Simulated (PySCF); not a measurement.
# C6H7F: NMR shifts, electronic excitations and K edges in gas and solvents

Aim: compute the NMR shifts, electronic excitations and K edges of C6H7F (`C=CC(=C)C(=C)F`), and see what a dielectric continuum does where one was used.

Computed with PySCF 2.14.0, with density-fitted response routines of our own, on a single molecule, in the gas phase or a continuum. Atoms are numbered from 0 throughout.

## Step 1: The starting structure

14 atoms, charge 0, multiplicity 1; geometry from: GFN2-xTB.

Bonds of the start (Å): C0–C1 1.33, C1–C2 1.46, C2–C3 1.34, C2–C4 1.47, C4–C5 1.32, C4–F6 1.36, C0–H7 1.08, C0–H8 1.08, C1–H9 1.08, C3–H10 1.08, C3–H11 1.08, C5–H12 1.08, C5–H13 1.07.

## Step 2: Optimising the geometry at PBE0-D3(BJ)/def2-SVP

Job settings and geometry (Å):

```
{"job": {"xc": "PBE0", "basis": "def2-SVP", "d3": "d3bj", "grid": 1, "kind": "geom"}, "charge": 0, "multiplicity": 1}
C     -1.188755    -0.094312     1.586644
C     -1.068791    -0.631344     0.380051
C     -0.198368    -0.144915    -0.689583
C     -0.505950    -0.361106    -1.973360
C      1.021650     0.595176    -0.349135
C      1.786668     0.455676     0.723575
F      1.410252     1.478043    -1.304041
H     -0.617152     0.765029     1.893781
H     -1.885760    -0.489119     2.306006
H     -1.700683    -1.464807     0.100955
H     -1.389410    -0.907612    -2.254774
H      0.110178     0.013327    -2.772506
H      2.681076     1.040959     0.841295
H      1.544365    -0.255469     1.488925
```

The log of the run:

```text
step   0  E = -332.00673637  max force = 0.015167
step   1  E = -332.00915716  max force = 0.004915
step   2  E = -332.00926270  max force = 0.001533
step   3  E = -332.00933459  max force = 0.000538
step   4  E = -332.00933286  max force = 0.000518
step   5  E = -332.00933889  max force = 0.000375
optimisation converged
```

It took 45 s on 1 thread, shared host.

Along the way:

```
step  energy from step 0 (eV)  largest force component (eV/Å)
   0                   0.0000                          0.7799
   1                  -0.0659                          0.2527
   2                  -0.0687                          0.0788
   3                  -0.0707                          0.0277
   4                  -0.0707                          0.0266
   5                  -0.0708                          0.0193
```

Distances of close pairs at the start and the end, largest changes first:

```
  bond  before (Å)  after (Å)  change (Å)
 C4–F6       1.357      1.340      -0.017
C3–H10       1.076      1.092      +0.016
 C0–H8       1.077      1.093      +0.016
C5–H12       1.075      1.091      +0.015
 C0–H7       1.077      1.092      +0.015
C5–H13       1.072      1.088      +0.015
C3–H11       1.076      1.091      +0.014
 C1–H9       1.083      1.096      +0.013
```

The final coordinates are the input of the step that follows.

```
                         at the end point                value
  point group (found at 0.08 Å tolerance)                   C1
rotational constants (GHz, main isotopes)  3.894, 2.328, 1.528
                        dipole moment (D)                 1.31
```

## Step 3: Shielding tensors: PBE0/pcSseg-1 in chloroform

Job settings and geometry (Å):

```
{"job": {"kind": "nmr", "xc": "PBE0", "basis": "pcSseg-1", "solvent": "chloroform", "pop": true}, "charge": 0, "multiplicity": 1}
C     -1.203853    -0.129457     1.623657
C     -1.081888    -0.610424     0.380601
C     -0.184778    -0.142815    -0.687946
C     -0.513306    -0.360827    -1.976957
C      1.073340     0.563054    -0.386310
C      1.787463     0.540540     0.741340
F      1.557554     1.243529    -1.434329
H     -0.595850     0.698361     1.994563
H     -1.950333    -0.544787     2.304937
H     -1.760331    -1.412969     0.070054
H     -1.429684    -0.897889    -2.232553
H      0.114446    -0.000698    -2.792799
H      2.730328     1.086594     0.794118
H      1.455945    -0.040920     1.598529
```

With the program's defaults for keys left out, this is: GIAO PBE0/pcSseg-1 NMR shielding, non-relativistic, IEF-PCM chloroform.

The log of the run:

```text
coarse grid: 11944 points
cycle   1  E = -332.1056906742  dE =  8.354e-01  |g| = 5.124e-01  |ddm| = 3.413e+00
cycle   2  E = -332.0805882314  dE =  2.510e-02  |g| = 6.491e-01  |ddm| = 8.316e-01
cycle   3  E = -332.1578321660  dE = -7.724e-02  |g| = 8.899e-02  |ddm| = 4.724e-01
cycle   4  E = -332.1596843906  dE = -1.852e-03  |g| = 2.965e-02  |ddm| = 1.047e-01
cycle   5  E = -332.1598878864  dE = -2.035e-04  |g| = 1.143e-02  |ddm| = 3.171e-02
cycle   6  E = -332.1599154435  dE = -2.756e-05  |g| = 2.252e-03  |ddm| = 9.177e-03
cycle   7  E = -332.1599165392  dE = -1.096e-06  |g| = 5.295e-04  |ddm| = 1.828e-03
final grid: 116456 points
cycle   8  E = -332.2099545781  dE = -3.965e-05  |g| = 6.881e-03  |ddm| = 3.493e-02
cycle   9  E = -332.2099541649  dE =  4.132e-07  |g| = 7.434e-03  |ddm| = 1.256e-02
cycle  10  E = -332.2099667997  dE = -1.263e-05  |g| = 1.401e-03  |ddm| = 6.657e-03
cycle  11  E = -332.2099671239  dE = -3.242e-07  |g| = 1.919e-04  |ddm| = 1.122e-03
cycle  12  E = -332.2099671294  dE = -5.516e-09  |g| = 1.172e-04  |ddm| = 2.164e-04
cycle  13  E = -332.2099671327  dE = -3.276e-09  |g| = 1.749e-05  |ddm| = 1.038e-04
cycle  14  E = -332.2099671328  dE = -6.548e-11  |g| = 5.436e-06  |ddm| = 2.020e-05
converged SCF energy = -332.2099671328

GIAO shielding tensors (ppm)
atom      isotropic    diamagn.    paramagn.     s11        s22        s33       span
  0 C       57.196     257.189    -199.993    -55.267     59.421    167.433    222.700
  1 C       40.697     254.222    -213.525    -75.574     53.782    143.885    219.459
  2 C       39.278     260.723    -221.446    -72.129     44.611    145.352    217.481
  3 C       57.197     251.391    -194.194    -45.145     54.706    162.028    207.173
  4 C       15.640     249.383    -233.744    -92.785     62.868     76.836    169.621
  5 C       84.069     259.962    -175.893    -10.972     99.007    164.173    175.145
  6 F      283.105     476.375    -193.270    201.669    294.200    353.445    151.776
  7 H       25.344      32.456      -7.113     22.247     24.524     29.260      7.013
  8 H       25.462      28.697      -3.235     23.174     24.936     28.275      5.101
  9 H       24.583      31.228      -6.645     22.519     23.175     28.055      5.536
 10 H       25.560      30.007      -4.447     23.073     24.606     29.001      5.928
 11 H       25.220      30.251      -5.031     22.138     23.862     29.658      7.520
 12 H       25.925      28.626      -2.701     23.361     24.790     29.623      6.262
 13 H       25.988      32.818      -6.830     23.188     25.426     29.350      6.162
```

Run time: 19 s. Hardware: 1 thread, shared host.

Shifts follow as δ = σ(reference) − σ, with reference shieldings (ppm) from runs at the same level and on the same kind of geometry: ¹H TMS 31.25, ¹³C TMS 185.2, ¹⁹F CFCl3 179.6. The references are single molecules in the same continuum, so shifts against H2O, NH3, PH3, H3PO4 or CFCl3 are not on the usual liquid scales and can be off by tens of ppm.

```
atoms                         environment  σ (ppm)  δ (ppm)
   C4     fully substituted alkene carbon     15.6    169.5
   C2     fully substituted alkene carbon     39.3    145.9
   C1                           alkene CH     40.7    144.5
   C0                terminal =CH2 carbon     57.2    128.0
   C3                terminal =CH2 carbon     57.2    128.0
   C5                terminal =CH2 carbon     84.1    101.1
   H9            hydrogen on an alkene CH    24.58     6.66
  H11  hydrogen on a terminal =CH2 carbon    25.22     6.03
   H7  hydrogen on a terminal =CH2 carbon    25.34     5.90
   H8  hydrogen on a terminal =CH2 carbon    25.46     5.79
  H10  hydrogen on a terminal =CH2 carbon    25.56     5.69
  H12  hydrogen on a terminal =CH2 carbon    25.92     5.32
  H13  hydrogen on a terminal =CH2 carbon    25.99     5.26
   F6                    vinylic fluorine    283.1   -103.5
```

The run also stored atomic charges by several schemes (e):

```
atoms  Mulliken    IAO  Hirshfeld  ESP fit
   C0     -0.16  -0.31      -0.09    -0.44
   C1     -0.14  -0.14      -0.05    -0.14
   C2     -0.40  -0.03      -0.02     0.06
   C3     -0.06  -0.30      -0.09    -0.48
   C4      0.29   0.29       0.08     0.37
   C5     -0.22  -0.37      -0.13    -0.67
   F6     -0.28  -0.28      -0.08    -0.19
```

Mayer bond orders: C0–C1 1.93, C1–C2 1.07, C2–C3 1.86, C2–C4 1.00, C4–C5 1.89, C4–F6 0.93.

## Step 4: NMR shieldings: PBE0/pcSseg-1 in water

Settings changed since step 3:

```diff
@@ -1,2 +1,2 @@
-{"job": {"kind": "nmr", "xc": "PBE0", "basis": "pcSseg-1", "solvent": "chloroform", "pop": true}, "charge": 0, "multiplicity": 1}
+{"job": {"kind": "nmr", "xc": "PBE0", "basis": "pcSseg-1", "solvent": "water", "pop": false}, "charge": 0, "multiplicity": 1}
 C     -1.203853    -0.129457     1.623657
```

Method: GIAO PBE0/pcSseg-1 NMR shielding, non-relativistic, IEF-PCM water.

The log of the run:

```text
coarse grid: 11944 points
cycle   1  E = -332.1075845559  dE =  8.336e-01  |g| = 5.109e-01  |ddm| = 3.413e+00
cycle   2  E = -332.0829587298  dE =  2.463e-02  |g| = 6.453e-01  |ddm| = 8.255e-01
cycle   3  E = -332.1595476084  dE = -7.659e-02  |g| = 8.526e-02  |ddm| = 4.649e-01
cycle   4  E = -332.1612425452  dE = -1.695e-03  |g| = 2.816e-02  |ddm| = 9.754e-02
cycle   5  E = -332.1614276415  dE = -1.851e-04  |g| = 1.061e-02  |ddm| = 2.939e-02
cycle   6  E = -332.1614515367  dE = -2.390e-05  |g| = 2.211e-03  |ddm| = 8.509e-03
cycle   7  E = -332.1614526039  dE = -1.067e-06  |g| = 4.792e-04  |ddm| = 1.750e-03
final grid: 116456 points
cycle   8  E = -332.2114757874  dE = -3.999e-05  |g| = 6.823e-03  |ddm| = 3.500e-02
cycle   9  E = -332.2114759439  dE = -1.565e-07  |g| = 7.230e-03  |ddm| = 1.216e-02
cycle  10  E = -332.2114878501  dE = -1.191e-05  |g| = 1.324e-03  |ddm| = 6.303e-03
cycle  11  E = -332.2114881233  dE = -2.732e-07  |g| = 1.748e-04  |ddm| = 1.058e-03
cycle  12  E = -332.2114881275  dE = -4.218e-09  |g| = 1.050e-04  |ddm| = 1.892e-04
cycle  13  E = -332.2114881302  dE = -2.695e-09  |g| = 1.858e-05  |ddm| = 9.508e-05
cycle  14  E = -332.2114881303  dE = -7.697e-11  |g| = 5.524e-06  |ddm| = 2.002e-05
converged SCF energy = -332.2114881303

GIAO shielding tensors (ppm)
atom      isotropic    diamagn.    paramagn.     s11        s22        s33       span
  0 C       56.605     257.292    -200.686    -56.128     58.109    167.835    223.963
  1 C       40.849     254.218    -213.369    -75.385     53.502    144.430    219.815
  2 C       39.391     260.856    -221.465    -71.986     44.924    145.237    217.223
  3 C       56.865     251.364    -194.499    -45.570     53.530    162.633    208.203
  4 C       15.843     249.613    -233.770    -92.612     63.681     76.460    169.072
  5 C       83.615     259.927    -176.312    -11.746     98.124    164.466    176.212
  6 F      284.988     476.551    -191.564    204.655    296.123    354.186    149.530
  7 H       25.295      32.401      -7.106     22.177     24.487     29.220      7.043
  8 H       25.370      28.631      -3.261     23.094     24.843     28.174      5.080
  9 H       24.505      31.151      -6.645     22.407     23.157     27.952      5.545
 10 H       25.454      29.895      -4.441     23.003     24.470     28.890      5.886
 11 H       25.184      30.234      -5.050     22.096     23.831     29.624      7.528
 12 H       25.845      28.546      -2.701     23.272     24.703     29.560      6.288
 13 H       25.894      32.695      -6.801     23.089     25.346     29.248      6.158
```

Wall time 18 s (1 thread, shared host).

In short: δ C4 169.7, C2 146.1, C1 144.6, C0 128.9, H9 6.73, H11 6.06 ppm.

(Part 1 of 2 ends here.)
